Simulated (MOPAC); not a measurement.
**PM6-DH+ run of SiI4 (SMILES I[Si](I)(I)I)**

Aim: the vertical ionisation energy of SiI4 at PM6-DH+, from 2 runs. 

Program for the calculation: MOPAC 23.2.5.

2 further runs of the same task are left out: 2 set aside as unsound or not needed.

## (1) The system as given

SiI4: 5 atoms, total charge 0, spin state singlet. SMILES: `I[Si](I)(I)I`. Geometry: optimised at PM6-DH+.

Bond lengths: I1–Si2 2.405 Å, Si2–I3 2.405 Å, Si2–I4 2.405 Å, Si2–I5 2.405 Å. Angles: I1–Si2–I3 109.5°, I1–Si2–I4 109.5°, I1–Si2–I5 109.5°, I3–Si2–I4 109.5°, I3–Si2–I5 109.5°, I4–Si2–I5 109.5°.

## (2) Vibrational wavenumbers at PM6-DH+

File job.mop:

```
PM6-DH+ THERMO(298,398,100) FORCE SINGLET THREADS=1 AUX(PRECISION=6)


I -1.154645 1 0.008063 1 2.108360 1
Si -0.000620 1 0.000439 1 -0.001583 1
I 2.041248 1 -1.253037 1 0.206365 1
I -1.397370 1 -1.014385 1 -1.675647 1
I 0.508367 1 2.261008 1 -0.645269 1
```

Started as:

```console
$ mopac job.mop
```

job.out:

```text
MOPAC v23.2.5
PM6-DH+ CALCULATION RESULTS

 *  PM6-DH+    - CORRECT DISPERSION AND HYDROGEN BOND TERMS USING PM6-DH+
 *  SINGLET    - SPIN STATE DEFINED AS A SINGLET
 *  FORCE      - FORCE CALCULATION SPECIFIED
 *  THREADS=1  - MULTI-THREADING NOT USED
 *  AUX        - OUTPUT AUXILIARY INFORMATION
 *  THERMO     - THERMODYNAMIC QUANTITIES TO BE CALCULATED
PM6-DH+ THERMO(298,398,100) FORCE SINGLET THREADS=1 AUX(PRECISION=6)

   ATOM   CHEMICAL          X               Y               Z
  NUMBER   SYMBOL      (ANGSTROMS)     (ANGSTROMS)     (ANGSTROMS)

     1       I         -1.15464500  *   0.00806300  *   2.10836000  *
     2      Si         -0.00062000  *   0.00043900  *  -0.00158300  *
     3       I          2.04124800  *  -1.25303700  *   0.20636500  *
     4       I         -1.39737000  *  -1.01438500  *  -1.67564700  *
     5       I          0.50836700  *   2.26100800  *  -0.64526900  *

          CARTESIAN COORDINATES

    NO.       ATOM           X           Y           Z

     1         I         -1.1546      0.0081      2.1084
     2        Si         -0.0006      0.0004     -0.0016
     3         I          2.0412     -1.2530      0.2064
     4         I         -1.3974     -1.0144     -1.6756
     5         I          0.5084      2.2610     -0.6453

 "Third-Generation Hydrogen-Bonding Corrections for Semiempirical QM Methods and Force Fields"

           Empirical Formula: I4 Si  =     5 atoms

      MOLECULAR POINT GROUP   :   Td

 SINGLET STATE CALCULATION

      RHF CALCULATION, NO. OF DOUBLY OCCUPIED LEVELS = 16

          *********************************************
          *                                           *
          *                 WARNING                   *
          *                                           *
          *********************************************

          Dispersion parameters missing for Silicon

          *********************************************
          *                                           *
          *              END OF WARNING               *
          *                                           *
          *********************************************

          HEAT OF FORMATION =     -19.364472 KCALS/MOLE

          CARTESIAN COORDINATE DERIVATIVES

   NUMBER  ATOM         X            Y            Z

     1       I     -0.000556     0.004778     0.001861
     2      Si      0.004404    -0.006499     0.003959
     3       I     -0.004258     0.000605     0.001208
     4       I     -0.002126     0.003285    -0.009703
     5       I      0.002533    -0.002172     0.002672

 DIPOLE           X         Y         Z       TOTAL
 POINT-CHG.     0.000    -0.000     0.000     0.001
 HYBRID        -0.000     0.000     0.000     0.000
 SUM            0.000    -0.000     0.000     0.001

          GRADIENT NORM =   0.01586

          MOLECULAR WEIGHT =  535.70

          ROTATIONAL CONSTANTS IN CM(-1)

          A =    0.00861367   B =    0.00861276   C =    0.00861268

           PRINCIPAL MOMENTS OF INERTIA IN UNITS OF 10**(-40)*GRAM-CM**2

          A =     3249.8058   B =     3250.1494   C =     3250.1796

          ORIENTATION OF MOLECULE IN FORCE CALCULATION

    NO.       ATOM         X         Y         Z

     1          I      -2.4049   -0.0000   -0.0000
     2         Si       0.0000   -0.0000   -0.0000
     3          I       0.8014    2.2675   -0.0000
     4          I       0.8017   -1.1337    1.9635
     5          I       0.8018   -1.1337   -1.9635

    FIRST DERIVATIVES WILL BE USED IN THE CALCULATION OF SECOND DERIVATIVES

          ESTIMATED TIME TO COMPLETE CALCULATION =        0.35 SECONDS

    FOR POINT-GROUP Td   THERE ARE  24 UNIQUE SYMMETRY FUNCTIONS.

 STEP:   1 TIME =     0.02 SECS, INTEGRAL =      0.02 TIME LEFT: 172799.97
 STEP:   2 TIME =     0.02 SECS, INTEGRAL =      0.03 TIME LEFT: 172799.96
 STEP:   3 TIME =     0.02 SECS, INTEGRAL =      0.05 TIME LEFT: 172799.94
 STEP:   4 TIME =     0.02 SECS, INTEGRAL =      0.06 TIME LEFT: 172799.93
 STEP:   5 TIME =     0.02 SECS, INTEGRAL =      0.08 TIME LEFT: 172799.91
 STEP:   6 TIME =     0.02 SECS, INTEGRAL =      0.10 TIME LEFT: 172799.89
 STEP:   7                       INTEGRAL =      0.10 TIME LEFT: 172799.89
 STEP:   8                       INTEGRAL =      0.10 TIME LEFT: 172799.89
 STEP:   9                       INTEGRAL =      0.10 TIME LEFT: 172799.89
 STEP:  10                       INTEGRAL =      0.10 TIME LEFT: 172799.89
 STEP:  11                       INTEGRAL =      0.10 TIME LEFT: 172799.89
 STEP:  12                       INTEGRAL =      0.10 TIME LEFT: 172799.89
 STEP:  13                       INTEGRAL =      0.10 TIME LEFT: 172799.89
 STEP:  14                       INTEGRAL =      0.10 TIME LEFT: 172799.89
 STEP:  15                       INTEGRAL =      0.10 TIME LEFT: 172799.89

(To convert to Hartree/Bohr^2, multiply by (10^(-21) x N x a0^2)/(4.184 x 627.51) =  0.0642)

           FORCE MATRIX IN MILLIDYNES/ANGSTROM

                  I  1      Si  2       I  3       I  4       I  5
 ------------------------------------------------------------------
     I    1   1.063028
    Si    2   0.678486   2.001965
     I    3   0.199032   0.678243   1.063028
     I    4   0.198830   0.678378   0.198830   1.063028
     I    5   0.198793   0.678220   0.198793   0.198793   1.063028

          HEAT OF FORMATION =     -19.364472 KCALS/MOLE

          ZERO POINT ENERGY       1.927 KCAL/MOL

           NORMAL COORDINATE ANALYSIS (Total motion = 1 Angstrom)

   Root No.       1         2         3         4         5         6         7         8

                 1 E       1 E       1 T2      1 T2      1 T2      1 A1      2 T2      2 T2

                  54.6      54.6      89.2      89.2      89.2     137.0     278.1     278.1

           1   -0.0000    0.0000    0.2723    0.0544   -0.0231    0.2500   -0.1055    0.0118
           2    0.2494   -0.0175   -0.0328    0.1471   -0.0356    0.0000   -0.0014   -0.0117
           3   -0.0175   -0.2494   -0.0053   -0.0373   -0.1511    0.0000   -0.0002    0.0010
           4    0.0000   -0.0000    0.1945    0.0388   -0.0165   -0.0000    0.7783   -0.0870
           5   -0.0000   -0.0000    0.0419   -0.1878    0.0455    0.0000    0.0887    0.7721
           6    0.0000    0.0000    0.0067    0.0476    0.1930    0.0000    0.0115   -0.0669
           7   -0.2351    0.0165   -0.0764   -0.1499    0.0401   -0.0833   -0.0256   -0.0267
           8    0.0831   -0.0058    0.1820   -0.1908    0.0413   -0.2357   -0.0403   -0.0911
           9    0.0175    0.2494   -0.0053   -0.0373   -0.1511    0.0000   -0.0002    0.0010
          10    0.1319    0.1954   -0.1155    0.0717    0.1080   -0.0833   -0.0209    0.0193
          11   -0.1562    0.1557   -0.0849    0.0027   -0.1701    0.1178    0.0115   -0.0371
          12   -0.1440    0.0101    0.0849    0.2129    0.0818   -0.2041   -0.0225    0.0450
          13    0.1033   -0.2119   -0.1235    0.0152   -0.1214   -0.0833   -0.0202    0.0149
          14   -0.1763   -0.1323   -0.0736    0.0826    0.1543    0.1178    0.0105   -0.0309
          15    0.1440   -0.0101   -0.0758   -0.1489    0.1778    0.2041    0.0203   -0.0322

   Root No.       9

                 2 T2

                 278.1

           1    0.0026
           2   -0.0010
           3   -0.0121
           4   -0.0193
           5    0.0666
           6    0.7939
           7   -0.0020
           8   -0.0074
           9   -0.0121
          10   -0.0242
          11    0.0336
          12   -0.0721
          13    0.0278
          14   -0.0399
          15   -0.0795

           MASS-WEIGHTED COORDINATE ANALYSIS (NORMAL COORDINATES)

   Root No.       1         2         3         4         5         6         7         8

                 1 E       1 E       1 T2      1 T2      1 T2      1 A1      2 T2      2 T2

                  54.6      54.6      89.2      89.2      89.2     137.0     278.1     278.1

           1   -0.0000    0.0000    0.6419    0.1466   -0.0708    0.5000   -0.2714    0.0289
           2    0.4980   -0.0446   -0.0903    0.3412   -0.1123    0.0000   -0.0033   -0.0303
           3   -0.0446   -0.4980   -0.0116   -0.1185   -0.3507    0.0000   -0.0006    0.0030
           4    0.0000   -0.0000    0.2157    0.0493   -0.0238   -0.0000    0.9419   -0.1004
           5   -0.0000   -0.0000    0.0543   -0.2050    0.0675    0.0000    0.1027    0.9378
           6    0.0000    0.0000    0.0070    0.0712    0.2107    0.0000    0.0187   -0.0921
           7   -0.4695    0.0420   -0.1687   -0.3555    0.1257   -0.1666   -0.0655   -0.0693
           8    0.1660   -0.0148    0.4481   -0.4325    0.1313   -0.4714   -0.1024   -0.2355
           9    0.0445    0.4980   -0.0116   -0.1185   -0.3507    0.0000   -0.0006    0.0030
          10    0.2712    0.3856   -0.2785    0.1828    0.2443   -0.1667   -0.0544    0.0502
          11   -0.3063    0.3173   -0.2041   -0.0333   -0.4017    0.2357    0.0305   -0.0967
          12   -0.2875    0.0257    0.1854    0.5301    0.1506   -0.4083   -0.0593    0.1180
          13    0.1984   -0.4276   -0.2961    0.0029   -0.2880   -0.1667   -0.0518    0.0374
          14   -0.3577   -0.2579   -0.1792    0.2210    0.3510    0.2357    0.0269   -0.0786
          15    0.2875   -0.0257   -0.1655   -0.3266    0.4517    0.4082    0.0517   -0.0807

   Root No.       9

                 2 T2

                 278.1

           1    0.0082
           2   -0.0029
           3   -0.0305
           4   -0.0285
           5    0.0895
           6    0.9430
           7   -0.0055
           8   -0.0210
           9   -0.0305
          10   -0.0603
          11    0.0837
          12   -0.1805
          13    0.0710
          14   -0.1020
          15   -0.2021

          DESCRIPTION OF VIBRATIONS

 VIBRATION          2    1E          ATOM PAIR     ENERGY CONTRIBUTION    RADIAL
 FREQUENCY            54.60         I 1 -- I 5         +15.9% ( 68.1%)     60.8%
 TRANSITION DIPOLE   0.0000         I 3 -- I 4         +15.9% ( 68.1%)     60.8%
 TRAVEL (Ang.)       0.1973         I 3 -- I 5         +14.5% ( 65.1%)     40.3%
 REDUCED MASS       31.7261         I 1 -- I 4         +14.5% ( 65.1%)     40.3%
 EFFECTIVE MASS    126.9044
 FORCE CONSTANT      0.0557

 VIBRATION          5    1T2         ATOM PAIR     ENERGY CONTRIBUTION    RADIAL
 FREQUENCY            89.25         I 4 -- I 5         +16.9% ( 97.7%)      9.6%
 TRANSITION DIPOLE   0.6054         I 3 -- I 5         +14.3% ( 89.7%)     40.5%
 TRAVEL (Ang.)       0.1484         I 1 -- I 5         +14.2% ( 89.4%)     56.0%
 REDUCED MASS       34.5527         I 1 -- Si2          +9.3% ( 72.6%)      0.6%
 EFFECTIVE MASS    135.7029
 FORCE CONSTANT      0.1622

 VIBRATION          6    1A1         ATOM PAIR     ENERGY CONTRIBUTION    RADIAL
 FREQUENCY           136.98         I 4 -- I 5         +12.8% ( 64.4%)    100.0%
 TRANSITION DIPOLE   0.0000         I 3 -- I 5         +12.8% ( 64.4%)    100.0%
 TRAVEL (Ang.)       0.1246         I 3 -- I 4         +12.8% ( 64.4%)    100.0%
 REDUCED MASS       31.7261         I 1 -- I 5         +12.8% ( 64.4%)    100.0%
 EFFECTIVE MASS    126.9045         I 1 -- I 4         +12.8% ( 64.4%)    100.0%
 FORCE CONSTANT      0.3507         I 1 -- I 3         +12.8% ( 64.4%)    100.0%

 VIBRATION          9    2T2         ATOM PAIR     ENERGY CONTRIBUTION    RADIAL
 FREQUENCY           278.11         Si2 -- I 5         +26.3% ( 95.7%)     82.5%
 TRANSITION DIPOLE   5.7910         Si2 -- I 4         +25.6% ( 94.5%)     67.8%
 TRAVEL (Ang.)       0.1020         Si2 -- I 3         +23.3% ( 90.2%)      1.0%
 REDUCED MASS       23.2913         I 1 -- Si2         +23.3% ( 90.2%)      0.1%
 EFFECTIVE MASS     35.0636
 FORCE CONSTANT      1.0614

      SYMMETRY NUMBER FOR POINT-GROUP Td  = 12

          SYSTEM IS A GROUND STATE

          MOLECULE IS NOT LINEAR

          THERE ARE  9 GENUINE VIBRATIONS IN THIS SYSTEM
          THIS THERMODYNAMICS CALCULATION IS LIMITED TO
          MOLECULES WHICH HAVE NO INTERNAL ROTATIONS

                    CALCULATED THERMODYNAMIC PROPERTIES
                                          *
   TEMP. (K)   PARTITION FUNCTION   H.O.F.    ENTHALPY  HEAT CAPACITY ENTROPY
                                   KCAL/MOL   CAL/MOLE    CAL/K/MOL  CAL/K/MOL

 298.00  VIB.     0.2224D+04                  3717.1704    16.8792    27.7893
         ROT.     0.5508D+06                   888.2803     2.9808    29.2499
         INT.     0.1225D+10                  4605.4507    19.8600    57.0392
         TRA.     0.1199D+29                  1480.4672     4.9680    44.7188
         TOT.                      -19.364    6085.9179    24.8280   101.7580

 298.00  VIB.     0.2224D+04                  3717.1704    16.8792    27.7893
         ROT.     0.5508D+06                   888.2803     2.9808    29.2499
         INT.     0.1225D+10                  4605.4507    19.8600    57.0392
         TRA.     0.1199D+29                  1480.4672     4.9680    44.7188
         TOT.                      -19.364    6085.9179    24.8280   101.7580

 398.00  VIB.     0.1493D+05                  5429.0814    17.3026    32.7399
         ROT.     0.8501D+06                  1186.3609     2.9808    30.1124
         INT.     0.1269D+11                  6615.4423    20.2834    62.8523
         TRA.     0.1850D+29                  1977.2682     4.9680    46.1564
         TOT.                      -16.858    8592.7106    25.2515   109.0087

   *: NOTE: HEATS OF FORMATION ARE RELATIVE TO THE
            ELEMENTS IN THEIR STANDARD STATE AT 298K
              (=  Standard Enthalpy of Formation).

            Hvib:  Zero-point energy is not included.
                   frequencies of less than zero cm-1 are not included.
            Hrot = (3/2)RT
            Htra = (3/2)RT + pV = (5/2)RT

            Heat capacity is Cp, not Cv

           FORCE CONSTANT IN CARTESIAN COORDINATES (Millidynes/A)

    ATOM   CHEMICAL       X               Y               Z
   NUMBER   SYMBOL  FORCE CONSTANT  FORCE CONSTANT  FORCE CONSTANT

      1       I        1.043176        0.142702        0.142702
      2      Si        1.155950        1.155950        1.155950
      3       I        0.242713        0.943165        0.142702
      4       I        0.242750        0.342750        0.743079
      5       I        0.242800        0.342823        0.742957

 *                    *
 * JOB ENDED NORMALLY *
 *                    *

 TOTAL JOB TIME:             0.12 SECONDS

 == MOPAC DONE ==
```

Wall time 0.14 s (1 thread of Arm Neoverse V1, shared host).

[end of part 1 of 2]
